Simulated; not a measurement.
# A free layer of WSe2, part 2 of 3

Aim: for WSe2, apply electric fields across it.

DFT PBE+D3(BJ), scalar-relativistic, plane waves, PAW. The steps go on from the part before.

### 4 Field of +0.20 V/Å along the normal

Contents of input.yaml:

```yaml
crystal:
  lattice:
    - [3.2429386934, 0.0, 0.0]
    - [-1.6214693467, 2.8084672914, 0.0]
    - [0.0, 0.0, 32.0]
  atoms:
    - { symbol: W, position: [0.0, 0.0, 0.5] }
    - { symbol: Se, position: [0.3333333333, 0.6666666667, 0.5543750518] }
    - { symbol: Se, position: [0.6666666667, 0.3333333333, 0.4456249482] }
  periodic: [true, true, false]
basis:
  ecutwfc: 420
kpoints:
  mp_grid: { grid: [12, 12, 1] }
  band_path:
    path:
      - [0, 0, 0]
      - [0.5, 0, 0]
      - [0.3333333333333, 0.3333333333333, 0]
      - [0, 0, 0]
    npoints: 8
hamiltonian:
  xc: pbe
  dispersion: d3bj
scf:
  occupations: { method: gaussian, width: 0.1 }
output:
  forces: true
  stress: true
  eigenvalues: true
  write_density: true
  write_potential: true
  elf: true
  volumetric_format: npy
efield:
  axis: 3
  amplitude: 0.2
```

Started as:

```sh
$ dft run input.yaml --threads 1 --pin off --max-ram 2560MiB --backend cpu --events-out ev --progress --plain --runs-dir out
```

What it wrote:

```text
Warning: RAYON_NUM_THREADS=1 ignored (pool sized by the plan → 1); use --threads N
Engine: dft, x86_64-unknown-linux-gnu
Pseudopotentials: kind: paw
Pseudopotential: W, paw, valence charge 14, recommended cutoff 420 eV (normal), W.paw
Pseudopotential: Se, paw, valence charge 16, recommended cutoff 420 eV (normal), Se.paw
Functional definition: PBE
  parameter kappa = 0.804
  parameter beta = 0.06672455060314922
  exchange = pbe_x(kappa = kappa, mu = beta*pi^2/3)
  correlation = pbe_c(beta = beta)
Crystal: 3 atoms, lattice volume = 291.446 Å³
Basis set: ecut = 420 eV, 5819 PW (Γ), exchange–correlation on 48×48×432 points (8 copies of the dense FFT grid, shifted against one another)
Bands: 28, of which v1, the nominal top of the filled ones, is band 23 counted from 1 (22 counted from 0)
Symmetry: 6 space group operations
k-points: 19 of 144 (time reversal used)
Non-local potential: W, projectors of the file, l = 0: 3, l = 1: 2, l = 2: 2, l = 3: 1
Non-local potential: Se, projectors of the file, l = 0: 2, l = 1: 2, l = 2: 3, l = 3: 1
PAW form: soft (Blöchl's): semilocal exchange-correlation on the pseudo side does not see the compensation charge
PAW one-centre angular grid: W, 590 points (default); XC on 64 Gauss nodes
PAW one-centre angular grid: Se, 590 points (default); XC on 64 Gauss nodes
Initial density: superposition of atomic densities (neutral atoms: chi_scale 0, normalization atom, screened)
Initial wavefunctions: pseudopotential atomic-orbital guess
Functional: x = pbe(κ = 0.804, μ = 0.2195149727645171), c = pbe(β = 0.06672455060314922)
iter 1 solved again at ethr=2.12e-3 eV; its pass at ethr=3.10e-3 eV (dr2=9.77e-1 eV) is discarded
SCF iter   1: F=—  HF=-21325.159428 eV  |F-HF|=—  |Δ(HF+E_count)|=         —  Δρ=1.41e-2  dr2=9.77e-1  ethr=2.12e-3  p=0.060 e·Å  V_vac-E_F(+/−)=6.62/4.35 eV  ⟨swp⟩=1.3  Hψ=4314  notcnv=0
efield: sawtooth ramp at fractional position 0.7812 (placed from the atoms, in the widest stretch of the axis that holds none; the zero of the levels goes with the place), width 0.4375; the density the first Hamiltonian is built on has a dipole p = 0.060 e·Å; `efield.dipole_correction` is off, so that where the cell repeats along the axis the dipole's images put a field D = 3.72e-2 V/Å through it; the planar-averaged density in the ramp window peaks in size at 6.5e-6 e/Å³
preconditioner: auto → LDOS  [metal: Δε(μ)=0.066 eV  Ē_g=8.900 eV  σ=0.100 eV  W_gap=0.36  n_scr=20 (ndim 8)  ℏωp=9.2 eV  f_vac=0.767  D(μ)=1.37/eV (n_scr^D=8)  β→1.0]
SCF iter   2: F=—  HF=-21325.005436 eV  |F-HF|=—  |Δ(HF+E_count)|=   1.54e-1  Δρ=7.41e-3  dr2=4.34e-1  ethr=2.12e-3  p=0.058 e·Å  V_vac-E_F(+/−)=4.99/2.69 eV  ⟨swp⟩=5.6  Hψ=1498  notcnv=0  defer=1
SCF iter   3: F=—  HF=-21324.904927 eV  |F-HF|=—  |Δ(HF+E_count)|=   1.01e-1  Δρ=1.49e-3  dr2=2.72e-2  ethr=9.43e-4  p=0.059 e·Å  V_vac-E_F(+/−)=5.57/3.28 eV  ⟨swp⟩=4.0  Hψ=1256  notcnv=0  defer=9
SCF iter   4: F=—  HF=-21324.901823 eV  |F-HF|=—  |Δ(HF+E_count)|=   3.10e-3  Δρ=5.32e-4  dr2=1.13e-3  ethr=5.92e-5  p=0.059 e·Å  V_vac-E_F(+/−)=5.44/3.14 eV  ⟨swp⟩=3.1  Hψ=947  notcnv=0  defer=9
SCF iter   5: F=—  HF=-21324.901487 eV  |F-HF|=—  |Δ(HF+E_count)|=   3.36e-4  Δρ=1.31e-4  dr2=4.60e-5  ethr=2.45e-6  p=0.058 e·Å  V_vac-E_F(+/−)=5.42/3.12 eV  ⟨swp⟩=4.0  Hψ=1110  notcnv=0  defer=9
SCF iter   6: F=—  HF=-21324.901509 eV  |F-HF|=—  |Δ(HF+E_count)|=   2.15e-5  Δρ=2.76e-5  dr2=1.91e-6  ethr=1.00e-7  p=0.058 e·Å  V_vac-E_F(+/−)=5.42/3.12 eV  ⟨swp⟩=3.3  Hψ=1091  notcnv=0  defer=9
SCF iter   7: F=-21324.901511 eV  HF=-21324.901510 eV  |F-HF|=1.76e-7  |Δ(HF+E_count)|=   1.80e-6  Δρ=4.73e-6  dr2=4.04e-8  ethr=2.17e-10  p=0.058 e·Å  V_vac-E_F(+/−)=5.41/3.12 eV  ⟨swp⟩=23.8  Hψ=6757  notcnv=0
SCF 1 converged in 7 iterations: F = -21324.901511 eV  dr2 = 4.04e-8
NSCF: frozen V_eff on 25 k-points
efield: sawtooth ramp at fractional position 0.7812 (kept from the solve that this one continues, or follows in the run), width 0.4375; the density the first Hamiltonian is built on has a dipole p = 0.058 e·Å; `efield.dipole_correction` is off, so that where the cell repeats along the axis the dipole's images put a field D = 3.63e-2 V/Å through it; the planar-averaged density in the ramp window peaks in size at 3.4e-6 e/Å³
WARN: The input density's exchange-correlation potential varies sharply where the density is thin. Do not read a vacuum level from v_tot or v_xc, or from such a field of the output density. On a cell that repeats whose density bears no net charge and no dipole along the vacuum's axis use v_es (v_loc + v_h of the components); under efield.dipole_correction with no amplitude use v_es + v_field, which holds any external_charges[].barrier, or the levels of the report's work_function block, which leave it out; under a non-zero efield.amplitude the vacuum is tilted and has no level; on a cell that repeats and bears such a dipole with no correction it is tilted too, and efield.dipole_correction with no amplitude gives each side of its ramp a level where efield: is served; in a cell that repeats whose density bears a net charge (total_charge, or a fill off its count) it is curved and has none; of a slab under crystal.periodic whose density bears no net charge use v_es, which has a level on each side, short of where the two are joined; of another it falls or rises all the way out and has none; of a slab beside external_charges read slab_vacuum_level instead, which it has where they leave it neutral. The grid or the basis barely resolves most such structure, and the values can differ between equally converged runs; as a rule a tighter scf.convergence.dr2_threshold does not remove it. Where the density itself ripples (under the LDA too) a higher basis.ecutwfc lessens it. The files hold the spikes' plane waves up to the density's cutoff. Files: v_tot and the like, and their columns of v_z.tsv (output.write_potential); v_xc and the like, and their columns of v_comp_z.tsv (output.write_potential_components); where files of the output density stand in their place, no point of their own thin density is over the threshold below, and this is of outcome.potential() and, of a run that writes arrays (npy), the arrays of these names. Measured: with its Gaussian average of σ = 0.25 Å subtracted twice, the exchange-correlation potential is over 0.1 eV at 839 of the grid points where the equally averaged density (valence and model cores) is under 1e-3 e/Å³, and 0.169 eV at the most among them, at an averaged density of 9.3e-7 e/Å³. See output.write_potential in the manual, Limitations
SCF converged after 7 iterations
Free energy (F): -21324.901511 eV
Harris-Foulkes:  -21324.901510 eV  (|F-HF|=1.76e-7)
Internal energy: -21324.895839 eV  (E = F + TS)
E sigma→0 (E₀):  -21324.898675 eV
Entropy (-TS):   -0.005671 eV (-1.890 meV/atom)
Fermi energy:    -4.335408 eV
Dipole field:    D = 0.036308 V/Å  (p = 0.058478 e·Å, saw-weighted)
Work function:   not extracted (applied field tilts the vacuum); planar V_es + V_field profile in the machine report
Levels:          The Fermi level and band energies are counted from a zero that moves with the ramp; work functions are not
--- Per-component energies (eV) ---
  E_band       = -1657.692526
  E_kinetic    = 688.666524
  E_local      = -136386.867040  (includes V_loc(G=0)·N_el)
  E_nonlocal   = -1189.309004
  E_hartree    = 67677.118849
  E_xc         = -475.757578
  E_vxc        = -435.734188  (∫ρ·V_xc dr)
  E_paw        = -12385.958494  (= ΣΔE_a)
  E_vpaw       = 311.319692  (= ΣTr[D̂ρ^β])
  E_aug_tail   = -0.001276  (compensation charges beyond the density's cutoff)
  E_efield     = -0.011696  (sawtooth field / dipole correction)
  E_vefield    = -0.011696  (∫n·V_field dr)
  E_ewald      = 60748.252012
  E_disp       = -1.028136  (pairwise vdW)
  E_smearing   = -0.005671  (= −TS)
  E_closure    = 0.000000  (closes the sum)
  Σ components = -21324.901511   (vs F -21324.901511, Δ=0.00e0)
--- Forces (eV/Å), atoms counted from 1 ---
  atom   1  W      0.00000000     0.00000000     0.00110381
  atom   2  Se     0.00000000    -0.00000000    -0.00066139
  atom   3  Se    -0.00000000     0.00000000    -0.00043699
  max |Σ_I F_I| component: 5.43e-6 eV/Å
--- 2D stress c σ (N/m, compression-positive) ---
       -0.000866       0.000000       0.000000
       -0.000000      -0.000866       0.000000
        0.000000       0.000000       0.000000
  P = ½ c Tr σ = -0.0009 N/m
--- Band table (eV; the first three rows and the last of 19) ---
  k-point 0: bands = ["-79.0669", "-52.6950", "-52.6950", "-52.6734", "-52.6734", "-52.6649", "-52.6649", "-52.6521", "-52.6425", "-52.6425", "-52.6295", "-43.3049", "-43.2287", "-43.2287", "-19.9081", "-18.8480", "-11.4354", "-7.7646", "-7.5253", "-7.5253", "-5.7912", "-4.9159", "-4.9159", "-3.8976", "-3.8976", "-1.1087", "-0.8289", "-0.8289"]
  k-point 1: bands = ["-79.0661", "-52.6950", "-52.6947", "-52.6734", "-52.6730", "-52.6651", "-52.6650", "-52.6520", "-52.6426", "-52.6426", "-52.6293", "-43.3013", "-43.2467", "-43.2329", "-19.7950", "-18.7921", "-11.2833", "-8.3138", "-7.4618", "-7.1454", "-5.9020", "-5.3792", "-5.2571", "-3.9859", "-3.6179", "-1.3773", "-0.9174", "-0.8995"]
  k-point 2: bands = ["-79.0638", "-52.6951", "-52.6937", "-52.6734", "-52.6721", "-52.6655", "-52.6651", "-52.6515", "-52.6430", "-52.6427", "-52.6288", "-43.2963", "-43.2911", "-43.2444", "-19.4692", "-18.6317", "-10.8541", "-8.9664", "-7.3494", "-7.2903", "-6.7246", "-5.7209", "-5.6544", "-4.0554", "-3.3038", "-2.0092", "-0.9774", "-0.4967"]
  k-point 18: bands = ["-79.0527", "-52.6925", "-52.6918", "-52.6709", "-52.6702", "-52.6666", "-52.6662", "-52.6494", "-52.6442", "-52.6438", "-52.6267", "-43.4130", "-43.4130", "-43.2445", "-17.4862", "-17.4585", "-10.3733", "-10.0518", "-10.0277", "-8.5278", "-8.3594", "-8.3183", "-3.9645", "-3.9542", "-3.1952", "-0.9958", "-0.9947", "0.4341"]
```

Run time: 71 s. Hardware: 1 thread of Intel Xeon at 2.50GHz (Skylake/Cascade Lake), shared host; peak memory 0.52 GiB.

Plane-averaged electrostatic potential energy of an electron across the stack, counted from the Fermi level:

z (Å), V (eV) and a bar:
```
     0.00       4.34 ############################
     0.59       4.71 #############################
     1.19       4.61 #############################
     2.07       4.38 ############################
     2.67       4.23 ############################
     3.26       4.08 ############################
     3.85       3.93 ############################
     4.44       3.77 ############################
     5.04       3.62 ###########################
     5.93       3.39 ###########################
     6.52       3.24 ###########################
     7.11       3.14 ###########################
     7.70       3.26 ###########################
     8.30       3.38 ###########################
     9.19       3.55 ###########################
     9.78       3.67 ###########################
    10.37       3.79 ############################
    10.96       3.90 ############################
    11.56       4.00 ############################
    12.15       4.03 ############################
    13.04       2.82 ##########################
    13.63      -3.29 #################
    14.22      -5.76 ##############
    14.81      -6.14 #############
    15.41     -10.10 ########
    16.30     -15.44 
    16.89      -6.19 #############
    17.48      -5.98 ##############
    18.07      -5.13 ###############
    18.67       0.68 #######################
    19.56       4.23 ############################
    20.15       4.54 #############################
    20.74       4.70 #############################
    21.33       4.82 #############################
    21.93       4.94 #############################
    22.52       5.06 #############################
    23.41       5.24 ##############################
    24.00       5.35 ##############################
    24.59       5.47 ##############################
    25.19       5.51 ##############################
    25.78       5.35 ##############################
    26.67       5.13 #############################
    27.26       4.97 #############################
    27.85       4.82 #############################
    28.44       4.67 #############################
    29.04       4.52 #############################
    29.63       4.36 ############################
    30.52       4.14 ############################
    31.11       3.99 ############################
    31.70       4.06 ############################
```

From bands.tsv, the levels nearest the Fermi level at the path's corners, in eV from the Fermi level:

```
point  band 20  band 21  band 22  band 23  band 24  band 25  band 26  band 27
    Γ    -3.19    -1.46    -0.58    -0.58     0.44     0.44     3.23     3.51
    M    -3.59    -3.09    -2.40    -1.32     1.72     1.97     3.55     3.65
    K    -4.19    -4.02    -3.98     0.37     0.38     1.14     3.34     3.34
    Γ    -3.19    -1.46    -0.58    -0.58     0.44     0.44     3.23     3.51
```

Density in a lattice plane of the grid's cell (edges 3.24 and 32.00 Å, at 0.000 of the third edge), which holds W.

Values in e/Å³, 12 rows by 6 columns:
```
0.00 0.00 0.00 0.00 0.00 0.00
0.00 0.00 0.00 0.00 0.00 0.00
0.00 0.00 0.00 0.00 0.00 0.00
0.00 0.00 0.00 0.00 0.00 0.00
0.03 0.05 0.12 0.18 0.12 0.05
3.55 4.30 0.51 0.23 0.51 4.30
0.03 0.05 0.12 0.18 0.12 0.05
0.00 0.00 0.00 0.00 0.00 0.00
0.00 0.00 0.00 0.00 0.00 0.00
0.00 0.00 0.00 0.00 0.00 0.00
0.00 0.00 0.00 0.00 0.00 0.00
0.00 0.00 0.00 0.00 0.00 0.00
```
Columns run along the first of these edges and rows up along the second, over one cell in 6 and 12 even steps from the bottom left corner. Atoms in the plane (fractional): W at (0.00, 0.50).

ELF in the same plane.

Values, 12 rows by 6 columns:
```
0.00 0.00 0.00 0.00 0.00 0.00
0.00 0.00 0.00 0.00 0.00 0.00
0.00 0.00 0.00 0.00 0.00 0.00
0.00 0.00 0.00 0.00 0.00 0.00
0.02 0.11 0.55 0.73 0.55 0.11
0.00 0.70 0.23 0.35 0.23 0.70
0.02 0.11 0.56 0.73 0.55 0.11
0.00 0.00 0.00 0.00 0.00 0.00
0.00 0.00 0.00 0.00 0.00 0.00
0.00 0.00 0.00 0.00 0.00 0.00
0.00 0.00 0.00 0.00 0.00 0.00
0.00 0.00 0.00 0.00 0.00 0.00
```
Columns run along the first of these edges and rows up along the second, over one cell in 6 and 12 even steps from the bottom left corner. Atoms in the plane (fractional): W at (0.00, 0.50).

Both are smooth fields of the valence electrons: close to the nuclei they are not physical.

Outside the cores ELF peaks at 0.89 beside Se, off the lines to its neighbours, 0.9 Å from Se; 0.78 in the shell around Se, 0.8 Å from Se.

### 5 The same system, input altered

Contents of input.yaml:

```yaml
crystal:
  lattice:
    - [3.2429386934, 0.0, 0.0]
    - [-1.6214693467, 2.8084672914, 0.0]
    - [0.0, 0.0, 32.0]
  atoms:
    - { symbol: W, position: [0.0, 0.0, 0.5] }
    - { symbol: Se, position: [0.3333333333, 0.6666666667, 0.5543750518] }
    - { symbol: Se, position: [0.6666666667, 0.3333333333, 0.4456249482] }
  periodic: [true, true, false]
basis:
  ecutwfc: 420
kpoints:
  mp_grid: { grid: [1, 1, 1] }
hamiltonian:
  xc: pbe
  dispersion: d3bj
scf:
  occupations: { method: gaussian, width: 0.1 }
  max_iter: 80
output:
  forces: true
  eigenvalues: true
  stress: true
efield:
  axis: 3
  amplitude: 0.2
```

Started as:

```sh
$ dft run input.yaml --threads 1 --pin off --max-ram 2560MiB --backend cpu --events-out ev --progress --plain --runs-dir out
```

What it wrote, shortened:

```text
Warning: RAYON_NUM_THREADS=1 ignored (pool sized by the plan → 1); use --threads N
[...]
Pseudopotentials: kind: paw
Pseudopotential: W, paw, valence charge 14, recommended cutoff 420 eV (normal), W.paw
Pseudopotential: Se, paw, valence charge 16, recommended cutoff 420 eV (normal), Se.paw
Functional definition: PBE
[...]
Crystal: 3 atoms, lattice volume = 291.446 Å³
[...]
--- Forces (eV/Å), atoms counted from 1 ---
  atom   1  W     -0.00000000    -0.00000000    -0.05253741
  atom   2  Se     0.00000000     0.00000000     0.36902900
  atom   3  Se    -0.00000000     0.00000000    -0.31651861
[...]
--- 2D stress c σ (N/m, compression-positive) ---
       30.826331       0.000000       0.000000
        0.000000      30.826331       0.000000
        0.000000       0.000000       0.000000
  P = ½ c Tr σ = 30.8263 N/m
--- Band table (eV) ---
[...]
```

Run time: 11 s. Hardware: 1 thread of Intel Xeon at 2.50GHz (Skylake/Cascade Lake), shared host; peak memory 0.4 GiB.

### 6 Checking the result

The program finished normally, with warnings (vacuum below fermi). That alone doesn't make the input a sound one.

In the input, kpoints.mp_grid.grid is [1, 1, 1]. Band dispersion is ignored when only one k-point is used.

To undo it: set kpoints.mp_grid.grid to [12, 12, 1].

```tsv
run	ending	energy change	gap (eV)	force (eV/Å)	cycles	time
step 4	converged	0	0.00	0.00	7	71 s
altered	converged	+4.39 eV/atom	0.10	0.37	25	11 s
```

Changing the k-point mesh moves the energy by +4.39 eV/atom, and the mesh shows a spacing of 0.10 eV at the Fermi level, which on a coarse mesh need not be a gap and the largest force goes from 0.00 to 0.37 eV/Å. The energy is not variational in the mesh, so the sign tells nothing. A gap read on a mesh depends on which points the mesh holds, and a coarse mesh shifts the density too.

[end of part 2 of 3]
